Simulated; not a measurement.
# RbS2: a trial structure relaxed

Where does RbS2 go from the start given, random cell with space group Cmc2_1 (No. 36)?

Program: an electronic-structure code. Level of theory: DFT PBE, scalar-relativistic, plane waves, PAW. These are calculated values, not measurements.

## (1) The starting structure

Symmetry: Cmc2_1, No. 36, orthorhombic system. The conventional cell has a = 4.923 Å, b = 8.795 Å, c = 9.057 Å, α = 90.00°, β = 90.00°, γ = 90.00°. Rb (site symmetry m) has 2 S at 2.37 Å as nearest neighbours. S (site symmetry 1) is surrounded by 1 S at 1.64 Å and 1 Rb at 2.37 Å.

As a file:

```cif
data_structure
_symmetry_space_group_name_H-M 'P 1'
_symmetry_Int_Tables_number 1
_cell_length_a 5.0396
_cell_length_b 5.0396
_cell_length_c 9.0569
_cell_angle_alpha 90.000
_cell_angle_beta 90.000
_cell_angle_gamma 121.523
_cell_volume 196.08
loop_
_atom_site_label
_atom_site_type_symbol
_atom_site_fract_x
_atom_site_fract_y
_atom_site_fract_z
_atom_site_occupancy
Rb1 Rb 0.00000 0.00000 0.12500 1
Rb2 Rb 0.00000 0.00000 0.62500 1
S1 S 0.91667 0.41667 0.16150 1
S2 S 0.58333 0.08333 0.16150 1
S3 S 0.08333 0.58333 0.66150 1
S4 S 0.41667 0.91667 0.66150 1
```

## (2) Coarse relaxation

input.yaml reads:

```yaml
crystal:
  lattice:
    - [2.4615861049, -4.3975455753, 0.0]
    - [2.4615861049, 4.3975455753, 0.0]
    - [0.0, 0.0, 9.0568534154]
  atoms:
    - { symbol: Rb, position: [0.0, 0.0, 0.125] }
    - { symbol: Rb, position: [0.0, 0.0, 0.625] }
    - { symbol: S, position: [0.9166666667, 0.4166666667, 0.1614980238] }
    - { symbol: S, position: [0.5833333333, 0.0833333333, 0.1614980238] }
    - { symbol: S, position: [0.0833333333, 0.5833333333, 0.6614980238] }
    - { symbol: S, position: [0.4166666667, 0.9166666667, 0.6614980238] }
basis:
  ecutwfc: 420
kpoints:
  mp_grid: { grid: [4, 4, 2] }
hamiltonian:
  xc: pbe
scf:
  occupations: { method: gaussian, width: 0.1 }
  lower_state_search: "off"
output:
  forces: true
  stress: true
  eigenvalues: true
relax:
  adjacent_minimum: "off"
  f_tol: 0.04
  max_steps: 70
  cell: { stress_tol: 0.4 }
```

Run with:

```console
dft run input.yaml --threads 1 --pin off --max-ram 2560MiB --backend cpu --events-out ev --progress --plain --runs-dir out
```

Output:

```text
Warning: RAYON_NUM_THREADS=1 ignored (pool sized by the plan → 1); use --threads N
Engine: dft, x86_64-unknown-linux-gnu
Pseudopotentials: kind: paw
Pseudopotential: Rb, paw, valence charge 9, recommended cutoff 420 eV (normal), Rb.paw
Pseudopotential: S, paw, valence charge 6, recommended cutoff 420 eV (normal), S.paw
Functional definition: PBE
  parameter kappa = 0.804
  parameter beta = 0.06672455060314922
  exchange = pbe_x(kappa = kappa, mu = beta*pi^2/3)
  correlation = pbe_c(beta = beta)
Crystal: 6 atoms, lattice volume = 196.080 Å³
Basis set: ecut = 420 eV, 3857 PW (Γ), exchange–correlation on 72×72×128 points (8 copies of the dense FFT grid, shifted against one another)
Bands: 27, of which v1, the nominal top of the filled ones, is band 21 counted from 1 (20 counted from 0)
Symmetry: 4 space group operations
Space group: Cmc21 (ITA 36), of the structure as read, at distance tolerance 5.8e-5 Å
k-points: 14 of 32
Non-local potential: Rb, projectors of the file, l = 0: 3, l = 1: 2, l = 2: 2
Non-local potential: S, projectors of the file, l = 0: 2, l = 1: 2, l = 2: 2
PAW form: soft (Blöchl's): semilocal exchange-correlation on the pseudo side does not see the compensation charge
PAW one-centre angular grid: Rb, 110 points (default); XC on 64 Gauss nodes
PAW one-centre angular grid: S, 110 points (default); XC on 64 Gauss nodes
Initial density: superposition of atomic densities (neutral atoms: chi_scale 0, normalization atom), corrected by the library's trained network
Initial wavefunctions: pseudopotential atomic-orbital guess
Functional: x = pbe(κ = 0.804, μ = 0.2195149727645171), c = pbe(β = 0.06672455060314922)
SCF iter   1: F=—  HF=-10133.696530 eV  |F-HF|=—  |Δ(HF+E_count)|=         —  Δρ=7.48e-3  dr2=1.00e-1  ethr=1.77e-3  ⟨swp⟩=10.5  Hψ=2314  notcnv=0  defer=3
preconditioner: auto → LDOS  [metal: Δε(μ)=0.076 eV  Ē_g=10.134 eV  σ=0.100 eV  W_gap=0.38  n_scr=36 (ndim 8)  ℏωp=15.5 eV  f_vac=0.240  D(μ)=3.02/eV (n_scr^D=22)  β→1.0]
SCF iter   2: F=—  HF=-10133.663331 eV  |F-HF|=—  |Δ(HF+E_count)|=   3.32e-2  Δρ=2.34e-3  dr2=1.19e-2  ethr=2.39e-4  ⟨swp⟩=2.4  Hψ=752  notcnv=0  defer=16
SCF iter   3: F=—  HF=-10133.662949 eV  |F-HF|=—  |Δ(HF+E_count)|=   3.82e-4  Δρ=1.27e-3  dr2=5.09e-3  ethr=2.83e-5  ⟨swp⟩=2.1  Hψ=606  notcnv=0  defer=16
SCF iter   4: F=—  HF=-10133.661574 eV  |F-HF|=—  |Δ(HF+E_count)|=   1.38e-3  Δρ=4.70e-4  dr2=4.62e-4  ethr=1.21e-5  ⟨swp⟩=2.1  Hψ=580  notcnv=0  defer=16
SCF iter   5: F=—  HF=-10133.661460 eV  |F-HF|=—  |Δ(HF+E_count)|=   1.14e-4  Δρ=1.20e-4  dr2=4.35e-5  ethr=1.10e-6  ⟨swp⟩=2.6  Hψ=636  notcnv=0  defer=16
SCF iter   6: F=—  HF=-10133.661280 eV  |F-HF|=—  |Δ(HF+E_count)|=   1.81e-4  Δρ=2.29e-5  dr2=1.15e-6  ethr=1.04e-7  ⟨swp⟩=2.1  Hψ=572  notcnv=0  defer=16
SCF iter   7: F=-10133.661280 eV  HF=-10133.661280 eV  |F-HF|=1.40e-8  |Δ(HF+E_count)|=   9.12e-8  Δρ=4.58e-6  dr2=3.78e-8  ethr=2.38e-10  ⟨swp⟩=10.7  Hψ=2397  notcnv=0
SCF 1 converged in 7 iterations: F = -10133.661280 eV  dr2 = 3.78e-8
relax step   1: F+E_penalty+E_count = -10133.66127971 eV  Δ(F+E_penalty+E_count) = +0.000e0 eV  max|allowed force component| = 1.832e1 eV/Å  Δτ_max = 0.0000 Å  P = +32.567 GPa  Ω = 196.080 Å³  (7 SCF iters, dr2 threshold 1.00e-7 eV, accepted)
Crystal: 6 atoms, lattice volume = 211.002 Å³
Basis set: ecut = 420 eV, 4141 PW (Γ), exchange–correlation on 72×72×128 points (8 copies of the dense FFT grid, shifted against one another)
Initial density: handed on by an earlier stage of this run
Initial wavefunctions: those handed on with the density
iter 1 solved again at ethr=1.93e-3 eV; its pass at ethr=3.10e-3 eV (dr2=8.11e-1 eV) is discarded
SCF iter   1: F=—  HF=-10141.606117 eV  |F-HF|=—  |Δ(HF+E_count)|=         —  Δρ=1.73e-2  dr2=8.16e-1  ethr=1.93e-3  ⟨swp⟩=1.1  Hψ=2490  notcnv=0
preconditioner: auto → LDOS  [metal: Δε(μ)=0.072 eV  Ē_g=10.736 eV  σ=0.100 eV  W_gap=0.39  n_scr=36 (ndim 8)  ℏωp=15.8 eV  f_vac=0.246  D(μ)=6.50/eV (n_scr^D=36)  β→1.0]
SCF iter   2: F=—  HF=-10141.512010 eV  |F-HF|=—  |Δ(HF+E_count)|=   9.41e-2  Δρ=1.27e-2  dr2=5.64e-1  ethr=1.93e-3  ⟨swp⟩=3.4  Hψ=847  notcnv=0  defer=1
SCF iter   3: F=—  HF=-10141.325552 eV  |F-HF|=—  |Δ(HF+E_count)|=   1.86e-1  Δρ=2.21e-3  dr2=1.52e-2  ethr=1.34e-3  ⟨swp⟩=2.9  Hψ=748  notcnv=0  defer=15
SCF iter   4: F=—  HF=-10141.324024 eV  |F-HF|=—  |Δ(HF+E_count)|=   1.53e-3  Δρ=6.99e-4  dr2=1.79e-3  ethr=3.61e-5  ⟨swp⟩=2.1  Hψ=569  notcnv=0  defer=15
SCF iter   5: F=—  HF=-10141.323875 eV  |F-HF|=—  |Δ(HF+E_count)|=   1.49e-4  Δρ=2.80e-4  dr2=2.46e-4  ethr=4.27e-6  ⟨swp⟩=3.0  Hψ=641  notcnv=0  defer=15
SCF iter   6: F=—  HF=-10141.323690 eV  |F-HF|=—  |Δ(HF+E_count)|=   1.85e-4  Δρ=9.32e-5  dr2=2.75e-5  ethr=5.85e-7  ⟨swp⟩=2.0  Hψ=605  notcnv=0  defer=15
SCF iter   7: F=—  HF=-10141.323684 eV  |F-HF|=—  |Δ(HF+E_count)|=   6.50e-6  Δρ=2.38e-5  dr2=1.23e-6  ethr=6.56e-8  ⟨swp⟩=2.1  Hψ=589  notcnv=0  defer=15
SCF iter   8: F=-10141.323685 eV  HF=-10141.323685 eV  |F-HF|=3.30e-8  |Δ(HF+E_count)|=   6.80e-7  Δρ=8.19e-6  dr2=1.89e-7  ethr=1.43e-9  ⟨swp⟩=11.4  Hψ=2138  notcnv=0
SCF 2 converged in 8 iterations: F = -10141.323685 eV  dr2 = 1.89e-7
relax step   2: F+E_penalty+E_count = -10141.32368459 eV  Δ(F+E_penalty+E_count) = -7.662e0 eV  max|allowed force component| = 3.608e0 eV/Å  Δτ_max = 0.1157 Å  P = +13.767 GPa  Ω = 211.002 Å³  energy of the carried Pulay correction = -5.114e-4 eV  (8 SCF iters, dr2 threshold 6.00e-7 eV, accepted)
Crystal: 6 atoms, lattice volume = 227.568 Å³
Basis set: ecut = 420 eV, 4435 PW (Γ), exchange–correlation on 72×72×128 points (8 copies of the dense FFT grid, shifted against one another)
iter 1 solved again at ethr=2.75e-4 eV; its pass at ethr=3.10e-3 eV (dr2=1.16e-1 eV) is discarded
SCF iter   1: F=—  HF=-10143.386772 eV  |F-HF|=—  |Δ(HF+E_count)|=         —  Δρ=6.63e-3  dr2=1.16e-1  ethr=2.75e-4  ⟨swp⟩=1.2  Hψ=2458  notcnv=0
preconditioner: auto → LDOS  [metal: Δε(μ)=0.088 eV  Ē_g=10.674 eV  σ=0.100 eV  W_gap=0.41  n_scr=34 (ndim 8)  ℏωp=15.2 eV  f_vac=0.249  D(μ)=7.19/eV (n_scr^D=40)  β→1.0]
SCF iter   2: F=—  HF=-10143.362091 eV  |F-HF|=—  |Δ(HF+E_count)|=   2.47e-2  Δρ=4.42e-3  dr2=4.28e-2  ethr=2.75e-4  ⟨swp⟩=2.0  Hψ=728  notcnv=0
SCF iter   3: F=—  HF=-10143.349213 eV  |F-HF|=—  |Δ(HF+E_count)|=   1.29e-2  Δρ=8.38e-4  dr2=2.56e-3  ethr=1.02e-4  ⟨swp⟩=2.0  Hψ=609  notcnv=0
SCF iter   4: F=—  HF=-10143.348996 eV  |F-HF|=—  |Δ(HF+E_count)|=   2.17e-4  Δρ=3.35e-4  dr2=4.28e-4  ethr=6.09e-6  ⟨swp⟩=2.0  Hψ=515  notcnv=0
SCF iter   5: F=—  HF=-10143.349031 eV  |F-HF|=—  |Δ(HF+E_count)|=   3.51e-5  Δρ=1.38e-4  dr2=9.08e-5  ethr=1.02e-6  ⟨swp⟩=2.0  Hψ=606  notcnv=0
SCF iter   6: F=—  HF=-10143.349010 eV  |F-HF|=—  |Δ(HF+E_count)|=   2.05e-5  Δρ=3.67e-5  dr2=4.68e-6  ethr=2.16e-7  ⟨swp⟩=2.8  Hψ=643  notcnv=0
SCF iter   7: F=-10143.349011 eV  HF=-10143.349011 eV  |F-HF|=1.38e-7  |Δ(HF+E_count)|=   6.20e-7  Δρ=1.56e-5  dr2=5.92e-7  ethr=1.43e-9  ⟨swp⟩=5.4  Hψ=2059  notcnv=0
SCF 3 converged in 7 iterations: F = -10143.349011 eV  dr2 = 5.92e-7
relax step   3: F+E_penalty+E_count = -10143.34901080 eV  Δ(F+E_penalty+E_count) = -2.025e0 eV  max|allowed force component| = 1.653e0 eV/Å  Δτ_max = 0.1021 Å  P = +7.490 GPa  Ω = 227.568 Å³  energy of the carried Pulay correction = -1.037e-3 eV  (7 SCF iters, dr2 threshold 6.00e-7 eV, accepted)
[... from here on, the SCF cycles and remarks between the steps are left out ...]
relax step   4: F+E_penalty+E_count = -10144.63796644 eV  Δ(F+E_penalty+E_count) = -1.289e0 eV  max|allowed force component| = 8.394e-1 eV/Å  Δτ_max = 0.1937 Å  P = +2.946 GPa  Ω = 240.832 Å³  energy of the carried Pulay correction = -1.430e-3 eV  (8 SCF iters, dr2 threshold 6.00e-7 eV, accepted)
relax step   5: F+E_penalty+E_count = -10145.20685341 eV  Δ(F+E_penalty+E_count) = -5.689e-1 eV  max|allowed force component| = 6.130e-1 eV/Å  Δτ_max = 0.1949 Å  P = +0.612 GPa  Ω = 247.201 Å³  energy of the carried Pulay correction = -1.610e-3 eV  (7 SCF iters, dr2 threshold 6.00e-7 eV, accepted)
relax step   6: F+E_penalty+E_count = -10145.53636812 eV  Δ(F+E_penalty+E_count) = -3.295e-1 eV  max|allowed force component| = 4.498e-1 eV/Å  Δτ_max = 0.1958 Å  P = -0.699 GPa  Ω = 247.271 Å³  energy of the carried Pulay correction = -1.612e-3 eV  (7 SCF iters, dr2 threshold 6.00e-7 eV, accepted)
relax step   7: F+E_penalty+E_count = -10145.81047883 eV  Δ(F+E_penalty+E_count) = -2.741e-1 eV  max|allowed force component| = 5.083e-1 eV/Å  Δτ_max = 0.2000 Å  P = -1.252 GPa  Ω = 236.757 Å³  energy of the carried Pulay correction = -1.312e-3 eV  (7 SCF iters, dr2 threshold 6.00e-7 eV, accepted)
relax step   8: F+E_penalty+E_count = -10146.08383048 eV  Δ(F+E_penalty+E_count) = -2.734e-1 eV  max|allowed force component| = 4.109e-1 eV/Å  Δτ_max = 0.2000 Å  P = -0.845 GPa  Ω = 218.106 Å³  energy of the carried Pulay correction = -7.420e-4 eV  (6 SCF iters, dr2 threshold 6.00e-7 eV, accepted)
relax step   9: F+E_penalty+E_count = -10146.19937841 eV  Δ(F+E_penalty+E_count) = -1.155e-1 eV  max|allowed force component| = 7.700e-2 eV/Å  Δτ_max = 0.1110 Å  P = -0.212 GPa  Ω = 210.801 Å³  energy of the carried Pulay correction = -5.048e-4 eV  (6 SCF iters, dr2 threshold 6.00e-7 eV, accepted)
relax step  10: F+E_penalty+E_count = -10146.21126593 eV  Δ(F+E_penalty+E_count) = -1.189e-2 eV  max|allowed force component| = 4.702e-2 eV/Å  Δτ_max = 0.0192 Å  P = -0.240 GPa  Ω = 210.839 Å³  energy of the carried Pulay correction = -5.060e-4 eV  (5 SCF iters, dr2 threshold 6.00e-7 eV, accepted)
relax step  11: F+E_penalty+E_count = -10146.21769766 eV  Δ(F+E_penalty+E_count) = -6.432e-3 eV  max|allowed force component| = 1.935e-2 eV/Å  Δτ_max = 0.0264 Å  P = -0.076 GPa  Ω = 207.415 Å³  energy of the carried Pulay correction = -3.919e-4 eV  (5 SCF iters, dr2 threshold 1.38e-7 eV, accepted)
Initial wavefunctions: pseudopotential atomic-orbital guess (no wavefunctions were taken with the density)
iter 1 solved again at ethr=4.21e-8 eV; its pass at ethr=3.10e-3 eV (dr2=1.77e-5 eV) is discarded
SCF iter   1: F=—  HF=-10146.217770 eV  |F-HF|=—  |Δ(HF+E_count)|=         —  Δρ=2.20e-5  dr2=1.77e-7  ethr=4.21e-8  ⟨swp⟩=4.1  Hψ=3234  notcnv=0
preconditioner: auto → LDOS  [insulator: Δε(μ)=0.221 eV  Ē_g=10.819 eV  σ=0.100 eV  W_gap=0.84  n_scr=36 (ndim 8)  ℏωp=15.9 eV  f_vac=0.095  D(μ)=1.08/eV (n_scr^D=2)  ε∞_Penn≈3.2  β→1.0]
SCF iter   2: F=—  HF=-10146.217980 eV  |F-HF|=—  |Δ(HF+E_count)|=   2.09e-4  Δρ=3.41e-6  dr2=2.80e-8  ethr=4.21e-10  ⟨swp⟩=2.3  Hψ=641  notcnv=0
SCF iter   3: F=—  HF=-10146.217980 eV  |F-HF|=—  |Δ(HF+E_count)|=   3.47e-9  Δρ=1.93e-6  dr2=1.34e-8  ethr=6.68e-11  ⟨swp⟩=2.0  Hψ=640  notcnv=0
SCF iter   4: F=-10146.217980 eV  HF=-10146.217980 eV  |F-HF|=5.35e-10  |Δ(HF+E_count)|=   3.86e-9  Δρ=6.94e-7  dr2=1.40e-9  ethr=9.14e-12  ⟨swp⟩=5.4  Hψ=1851  notcnv=0
SCF 12 converged in 4 iterations: F = -10146.217980 eV  dr2 = 1.40e-9
relax step  12: F+E_penalty+E_count = -10146.21797974 eV  Δ(F+E_penalty+E_count) = -2.821e-4 eV  max|allowed force component| = 1.956e-2 eV/Å  Δτ_max = 0.0000 Å  P = -0.077 GPa  Ω = 207.415 Å³  stress off target by 1.31e-1 GPa  SCF on the basis re-selected at this cell (its energy is not comparable with the rows above)  (4 SCF iters)
basis re-selected at this cell: Δ(F+E_penalty+E_count) = -2.821e-4 eV, ΔP = -0.001 GPa vs the last step (what re-selecting the basis moved, of the pressure what is left beyond the Pulay correction that the steps carried, after the strain that the cell walked since its last selection, with what the two solves' SCF thresholds leave and, on support functions, any second-order correction that the steps lacked; it is no measure of the basis error at this ecutwfc). This SCF's stress stands 1.31e-1 GPa from its target on what of the cell is left free (relax.cell.stress_tol is 4.00e-1 GPa) and its largest allowed force component is 1.96e-2 eV/Å (relax.f_tol is 4.00e-2 eV/Å): within both
SCF converged after 4 iterations
Free energy (F): -10146.217980 eV
Harris-Foulkes:  -10146.217980 eV  (|F-HF|=5.35e-10)
Internal energy: -10146.212572 eV  (E = F + TS)
E sigma→0 (E₀):  -10146.215276 eV
Entropy (-TS):   -0.005407 eV (-0.901 meV/atom)
Fermi energy:    3.007210 eV
--- Per-component energies (eV) ---
  E_band       = -250.236657
  E_kinetic    = 809.649601
  E_local      = -1859.684504  (includes V_loc(G=0)·N_el)
  E_nonlocal   = 460.891265
  E_hartree    = 526.828669
  E_xc         = -647.988226
  E_vxc        = -621.118380  (∫ρ·V_xc dr)
  E_paw        = -7636.907557  (= ΣΔE_a)
  E_vpaw       = -93.632039  (= ΣTr[D̂ρ^β])
  E_aug_tail   = 0.000005  (compensation charges beyond the density's cutoff)
  E_ewald      = -1799.001825
  E_smearing   = -0.005407  (= −TS)
  E_closure    = -0.000000  (closes the sum)
  Σ components = -10146.217980   (vs F -10146.217980, Δ=0.00e0)
--- Forces (eV/Å), atoms counted from 1 ---
  atom   1  Rb     0.00000000     0.00079228    -0.00113473
  atom   2  Rb     0.00000000    -0.00079228    -0.00113473
  atom   3  S     -0.01956217    -0.00237257     0.00056294
  atom   4  S      0.01956217    -0.00237257     0.00056294
  atom   5  S      0.01956217     0.00237257     0.00056294
  atom   6  S     -0.01956217     0.00237257     0.00056294
  max |Σ_I F_I| component: 1.77e-5 eV/Å
--- Stress (GPa, compression-positive) ---
       -0.131354       0.000000       0.000000
        0.000000      -0.053754       0.000000
        0.000000       0.000000      -0.044569
  P = ⅓ Tr σ = -0.0766 GPa (-0.766 kbar)
--- Band table (eV; the first three rows and the last of 14) ---
  k-point 0: bands = ["-23.4759", "-23.4714", "-11.7212", "-11.6986", "-7.5967", "-7.5815", "-7.5733", "-7.5535", "-7.5325", "-7.5210", "-6.1989", "-6.1610", "-2.7264", "-2.6453", "-0.8661", "-0.2703", "-0.1500", "-0.1124", "3.0858", "3.0908", "3.2668", "3.5708", "5.4345", "6.7954", "7.4790", "7.7887", "8.1923"]
  k-point 1: bands = ["-23.4737", "-23.4737", "-11.7098", "-11.7098", "-7.5891", "-7.5891", "-7.5535", "-7.5535", "-7.5375", "-7.5375", "-6.1801", "-6.1801", "-2.6879", "-2.6879", "-0.5333", "-0.5333", "-0.1909", "-0.1909", "3.1747", "3.1747", "3.3175", "3.3175", "6.2269", "6.2269", "7.4882", "7.4882", "8.6504"]
  k-point 2: bands = ["-23.4739", "-23.4695", "-11.5449", "-11.5279", "-7.7834", "-7.6295", "-7.6253", "-7.5585", "-7.5502", "-7.5210", "-7.1458", "-6.9204", "-1.1023", "-1.0748", "-0.5401", "-0.1347", "-0.0295", "-0.0122", "2.5299", "2.5309", "2.6235", "2.8527", "6.2116", "7.3819", "7.3915", "7.5299", "8.1251"]
  k-point 13: bands = ["-23.4714", "-23.4714", "-11.6858", "-11.6858", "-7.6377", "-7.6377", "-7.5980", "-7.5980", "-7.5697", "-7.5697", "-6.1637", "-6.1637", "-2.6871", "-2.6871", "-0.6697", "-0.6697", "-0.3878", "-0.3878", "3.3638", "3.3638", "3.5582", "3.5582", "6.9626", "6.9626", "8.4412", "8.4412", "9.1875"]
--- Relaxed structure (11 steps of the walk, 11 accepted, 1 SCFs on fresh bases) ---
  F+E_penalty+E_count = -10146.21797974 eV   max|allowed force component| = 1.956e-2 eV/Å   (the final SCF, on the basis selected at the relaxed cell)
  cell:  # Å, volume = 207.4149 Å³
    - [2.390037800016743, -4.621649034302854, 0.0]
    - [2.390037800016743, 4.621649034302854, 0.0]
    - [0.0, 0.0, 9.388760489562856]
  atoms:
    - { symbol: Rb, position: [7.224525613185551e-5, -7.224525613185526e-5, -0.017271075598625653] }
    - { symbol: Rb, position: [-7.224525613185369e-5, 7.224525613185394e-5, 0.4827289244013744] }
    - { symbol: S, position: [0.9545018935512515, 0.4687564986341963, 0.23263356159931275] }
    - { symbol: S, position: [0.5312435013658037, 0.045498106448748465, 0.23263356159931275] }
    - { symbol: S, position: [0.045498106448748465, 0.5312435013658037, 0.7326335615993129] }
    - { symbol: S, position: [0.4687564986341963, 0.9545018935512515, 0.7326335615993129] }
```

Run time: 70 s. Hardware: 1 thread of Intel Xeon Platinum 8488C (Sapphire Rapids), shared host; peak memory 0.43 GiB.

The steps of the relaxation:

```csv
step,E - E(step 1) (eV/cell),largest force component (eV/Å),pressure (GPa),volume (Å³)
1,0.0000,18.3238,32.57,196.08
2,-7.6624,3.6079,13.77,211.00
3,-9.6877,1.6525,7.49,227.57
4,-10.9767,0.8394,2.95,240.83
5,-11.5456,0.6130,0.61,247.20
6,-11.8751,0.4498,-0.70,247.27
7,-12.1492,0.5083,-1.25,236.76
8,-12.4225,0.4109,-0.85,218.11
9,-12.5381,0.0770,-0.21,210.80
10,-12.5500,0.0470,-0.24,210.84
11,-12.5564,0.0193,-0.08,207.41
12,-12.5567,0.0196,-0.08,207.41
```

Step 1 is the start. Step 12 repeats the geometry before it on a plane-wave basis chosen anew for that cell, so its energy need not be comparable with the rows above.

Lengths and angles in the start's conventional setting:

|  | before | after | change |
| --- | --- | --- | --- |
| a (Å) | 4.923 | 4.780 | -2.9 % |
| b (Å) | 8.795 | 9.243 | +5.1 % |
| c (Å) | 9.057 | 9.389 | +3.7 % |
| volume (Å³/atom) | 32.68 | 34.57 | +5.8 % |
| shortest distance (Å) | 1.641 | 2.023 | +23.3 % |
| space group (0.01 Å) | Cmc2_1 | Cmcm | changed |

The run keeps the 4 symmetry operations of the start, so it could not have lowered the symmetry.

(Part 1 of 2 ends here.)
